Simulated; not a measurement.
Write a Python script for the DFT code, driven from Python that makes the interaction energy of a dimer with the counterpoise correction of BClH3P, SMILES PBCl. Level of theory (for the species named): r2SCAN, def2-SVPD basis, multiplicity 1.

```
atom    x (Å)    y (Å)    z (Å)
   P  -1.0134  -0.3070  -0.6060
   B   0.7656   0.2177  -0.0774
  Cl   2.1381  -1.0112  -0.1198
   H  -1.2308  -1.1116   0.5838
   H  -1.6342   0.8889  -0.0629
   H   0.9747   1.3232   0.2823
```

`bclh3p_dimer.py`:
```python
"""Binding of a BClH3P dimer at a trial geometry."""

import dft as az

FIRST = [
    ("P", (-1.0134, -0.307, -0.606)),
    ("B", (0.7656, 0.2177, -0.0774)),
    ("Cl", (2.1381, -1.0112, -0.1198)),
    ("H", (-1.2308, -1.1116, 0.5838)),
    ("H", (-1.6342, 0.8889, -0.0629)),
    ("H", (0.9747, 1.3232, 0.2823)),
]
SECOND = [
    ("P", (1.0638, 3.403, 1.3159)),
    ("B", (-0.4093, 4.6274, 1.5404)),
    ("Cl", (-0.703, 5.952, 0.2935)),
    ("H", (2.067, 4.4053, 1.6311)),
    ("H", (0.9715, 2.8884, 2.6714)),
    ("H", (-1.118, 4.5352, 2.4809)),
]

def energy(atoms, ghosts=()):
    molecule = az.Crystal.molecule()
    for symbol, xyz in atoms:
        molecule = molecule.atom(symbol, xyz)
    calc = (
        molecule.calculation()
        .basis(gaussian="def2-SVPD")
        .functional("r2scan")
    )
    deck = calc.input()
    if ghosts:
        deck = deck.set(az.key.basis.gaussian.ghost_atoms, [{"symbol": s, "position_ang": list(xyz)} for s, xyz in ghosts])
    return az.Session.from_dict(deck).plan().execute().report["free_energy_ev"]

# ghost atoms carry the functions of the partner
both = energy(FIRST + SECOND)
alone = energy(FIRST) + energy(SECOND)
ghosted = energy(FIRST, SECOND) + energy(SECOND, FIRST)
print(f"dimer {both:.6f} eV")
print(f"interaction, uncorrected   {(both - alone):8.3f} eV")
print(f"interaction, counterpoise  {(both - ghosted):8.3f} eV")
print(f"basis-set superposition    {(alone - ghosted):8.3f} eV")
```

```console
$ python bclh3p_dimer.py
dimer -45055.850435 eV
interaction, uncorrected      0.178 eV
interaction, counterpoise     0.231 eV
basis-set superposition       0.053 eV
```

Uncorrected it is 0.178 eV, with the counterpoise correction 0.231 eV; the difference, 0.053 eV, is the superposition error. In this basis both values are repulsive.

Notes:
- Total energies depend on the basis set; only differences at equal settings carry meaning.
- The dimer is a generated trial pose of unrelaxed monomers, not a minimum, so the figure is no binding energy, and the basis set is small.
- This level lacks the dispersion part of the attraction (electrostatics and induction are there), which can decide the sign where the interaction is weak.
- It ran for 58 s on 1 thread of Arm Neoverse V1, on a shared host, peak memory 0.37 GiB.
